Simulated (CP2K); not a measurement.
# SiHCl2O (SMILES [O][SiH](Cl)Cl): PM3

Aim: the vertical ionisation energy of SiHCl2O at PM3, from 2 runs. 

Program for the calculation: CP2K 2026.2.

9 further runs of the same task are left out: 7 that didn't finish, 2 set aside as unsound or not needed.

## 1. The structure to begin with

SiHCl2O: 5 atoms, total charge 0, spin state doublet. As SMILES, `[O][SiH](Cl)Cl`. The coordinates come from a PBE0-D4/def2-TZVP relaxation.

Bond lengths: O1–Si2 1.649 Å, Si2–Cl3 2.028 Å, Si2–Cl4 2.028 Å, Si2–H5 1.479 Å. Angles: O1–Si2–Cl3 111.9°, O1–Si2–Cl4 111.9°, Cl3–Si2–Cl4 108.4°, O1–Si2–H5 101.4°, Cl3–Si2–H5 111.6°, Cl4–Si2–H5 111.6°.

## 2. A single-point energy at PM3

File molecule.inp:

```
&FORCE_EVAL
   METHOD QUICKSTEP
   &DFT
      MULTIPLICITY 2
      LSD T
      &QS
         METHOD PM3
         EPS_DEFAULT 1.0E-10
         &SE
            &COULOMB
               CUTOFF [angstrom] 50
               RC_RANGE [angstrom] 0
            &END COULOMB
            &EXCHANGE
               CUTOFF [angstrom] 50
               RC_RANGE [angstrom] 0
            &END EXCHANGE
         &END SE
      &END QS
      # no periodic images
      &POISSON
         PERIODIC NONE
         POISSON_SOLVER ANALYTIC
      &END POISSON
      &SCF
         SCF_GUESS ATOMIC
         EPS_SCF 1.0E-06
         MAX_SCF 40
         &OT
            MINIMIZER DIIS
            PRECONDITIONER FULL_SINGLE_INVERSE
         &END OT
         &OUTER_SCF
            EPS_SCF 1.0E-06
            MAX_SCF 5
         &END OUTER_SCF
      &END SCF
      &PRINT
         &MOMENTS
            PERIODIC F
            REFERENCE COM
            MAX_MOMENT 1
         &END MOMENTS
         &MO_CUBES
            NLUMO 3
            NHOMO -1
            WRITE_CUBE F
         &END MO_CUBES
         &HIRSHFELD OFF
         &END HIRSHFELD
      &END PRINT
   &END DFT
   &SUBSYS
      # box in angstrom
      &CELL
         ABC 18.6 19 18.8
         PERIODIC NONE
      &END CELL
      &COORD
         UNIT bohr
         O      0.1740438    -1.3587131     2.8669035
         Si     0.1593039    -0.0755890     0.0281569
         Cl    -0.9896496     3.5802751     0.1148953
         Cl    -2.1015644    -1.9957398    -2.3995742
         H      2.8519747    -0.2893171    -0.6884272
      &END COORD
      &TOPOLOGY
         &CENTER_COORDINATES
         &END CENTER_COORDINATES
      &END TOPOLOGY
   &END SUBSYS
&END FORCE_EVAL

&GLOBAL
   PROJECT molecule
   RUN_TYPE ENERGY
   PRINT_LEVEL MEDIUM
&END GLOBAL
```

The run is started by

```bash
OMP_NUM_THREADS=1 cp2k.psmp molecule.inp > molecule.out
```

The log of the run:

```text
CP2K| version string:                                       CP2K version 2026.2
[...]
 GLOBAL| Method name                                                        CP2K
[...]
 GLOBAL| Run type                                                         ENERGY
[...]
                             - Atoms:                                          5
[...]
                             - Spherical basis functions:                     17
[...]
 Number of electrons:                                                         13
[...]
     1 OT DIIS     0.80E-01    0.0     0.23082226       -34.4211889363 -3.44E+01
[...]
     7 OT DIIS     0.80E-01    0.0     0.00000082       -37.3746328470 -4.92E-10
  *** SCF run converged in     7 steps ***
  Core-core repulsion energy [eV]:                           1152.92045196142408
  Core Hamiltonian energy [eV]:                             -1576.66759821307369
  Two-electron integral energy [eV]:                        -1186.53666929285532
  Electronic energy [eV]:                                   -2169.93593285950101
  Total energy [eV]:                                        -1017.01548089807716
  Atomic reference energy [eV]:                              1012.65020181054331
  Heat of formation [kcal/mol]:                              -100.66573517339101
[...]
 SE_DIPOLE| Moment [Debye]         -2.02620415       0.33721700       0.14763452
 SE_DIPOLE| Derivative [a.u.]       0.00000000       0.00000000       0.00000000
 *** WARNING in qs_scf_post_se.F:140 :: Printing of MO cube files not ***
 *** implemented for Semi-Empirical method.                           ***
 ENERGY| Total FORCE_EVAL ( QS ) energy [hartree]            -37.374632847018475
[...]
```

It took 1.5 s on 1 thread of Arm Neoverse V1, shared host; peak memory 0.14 GiB.

## 3. The singlet cation

File calc.inp:

```
&GLOBAL
 PROJECT_NAME calc
 RUN_TYPE ENERGY
 PRINT_LEVEL MEDIUM
&END GLOBAL
&FORCE_EVAL
 METHOD QS
 &DFT
  CHARGE 1
  &QS
   METHOD PM3
   EPS_DEFAULT 1.0E-10
   &SE
    &COULOMB
     CUTOFF [angstrom] 50
     RC_RANGE [angstrom] 0
    &END COULOMB
    &EXCHANGE
     CUTOFF [angstrom] 50
     RC_RANGE [angstrom] 0
    &END EXCHANGE
   &END SE
  &END QS
  &POISSON
   PERIODIC NONE
   POISSON_SOLVER ANALYTIC
  &END POISSON
  &SCF
   SCF_GUESS ATOMIC
   EPS_SCF 1.0E-06
   MAX_SCF 40
   &OT
    MINIMIZER DIIS
    PRECONDITIONER FULL_SINGLE_INVERSE
   &END OT
   &OUTER_SCF
    EPS_SCF 1.0E-06
    MAX_SCF 5
   &END OUTER_SCF
  &END SCF
  &PRINT
   &MOMENTS
    PERIODIC F
    REFERENCE COM
    MAX_MOMENT 1
   &END MOMENTS
   &MO_CUBES
    NLUMO 3
    NHOMO -1
    WRITE_CUBE F
   &END MO_CUBES
   &HIRSHFELD OFF
   &END HIRSHFELD
  &END PRINT
 &END DFT
 &SUBSYS
  &CELL
   ABC 18.6 19 18.8
   PERIODIC NONE
  &END CELL
  &COORD
   UNIT bohr
   O      0.1740438    -1.3587131     2.8669035
   Si     0.1593039    -0.0755890     0.0281569
   Cl    -0.9896496     3.5802751     0.1148953
   Cl    -2.1015644    -1.9957398    -2.3995742
   H      2.8519747    -0.2893171    -0.6884272
  &END COORD
  &TOPOLOGY
   &CENTER_COORDINATES
   &END CENTER_COORDINATES
  &END TOPOLOGY
 &END SUBSYS
&END FORCE_EVAL
```

The run is started by

```bash
OMP_NUM_THREADS=1 cp2k.psmp -i calc.inp > calc.out 2>&1
```

The log of the run:

```text
CP2K| version string:                                       CP2K version 2026.2
[...]
 GLOBAL| Method name                                                        CP2K
[...]
 GLOBAL| Run type                                                         ENERGY
[...]
                             - Atoms:                                          5
[...]
                             - Spherical basis functions:                     17
[...]
 Number of electrons:                                                         24
[...]
     1 OT DIIS     0.80E-01    0.0     0.49207396       -34.0158409138 -3.40E+01
[...]
    26 OT DIIS     0.80E-01    0.0     0.00000094       -36.9525883309 -2.95E-11
  *** SCF run converged in    26 steps ***
  Core-core repulsion energy [eV]:                           1152.92045196142408
  Core Hamiltonian energy [eV]:                             -1534.26334689931809
  Two-electron integral energy [eV]:                        -1248.37634125712975
  Electronic energy [eV]:                                   -2158.45151752788252
  Total energy [eV]:                                        -1005.53106556645878
  Atomic reference energy [eV]:                              1012.65020181054331
  Heat of formation [kcal/mol]:                               164.17119488577083
[...]
 SE_DIPOLE| Moment [Debye]         -4.73431620       1.33368156      -0.86506959
 SE_DIPOLE| Derivative [a.u.]       0.00000000       0.00000000       0.00000000
 *** WARNING in qs_scf_post_se.F:140 :: Printing of MO cube files not ***
 *** implemented for Semi-Empirical method.                           ***
 ENERGY| Total FORCE_EVAL ( QS ) energy [hartree]            -36.952588330938070
[...]
```

Run time: 1 s. Hardware: 1 thread of Arm Neoverse V1, shared host; peak memory 0.14 GiB.

## 4. Summary of results

At PM3:

| quantity | value |
| --- | --- |
| doublet SiHCl2O: total energy | -37.37463 Eh |
| doublet SiHCl2O: dipole moment | 2.06 D |
| doublet SiHCl2O: heat of formation | -100.7 kcal/mol |
| singlet cation: total energy | -36.95259 Eh |
| singlet cation: heat of formation | 164.2 kcal/mol |
| vertical ionisation energy (to the singlet cation) | 11.484 eV |

Removing an electron at fixed nuclei costs 11.48 eV (1108 kJ/mol). Only the singlet of the ionised species was computed; a triplet could lie lower.
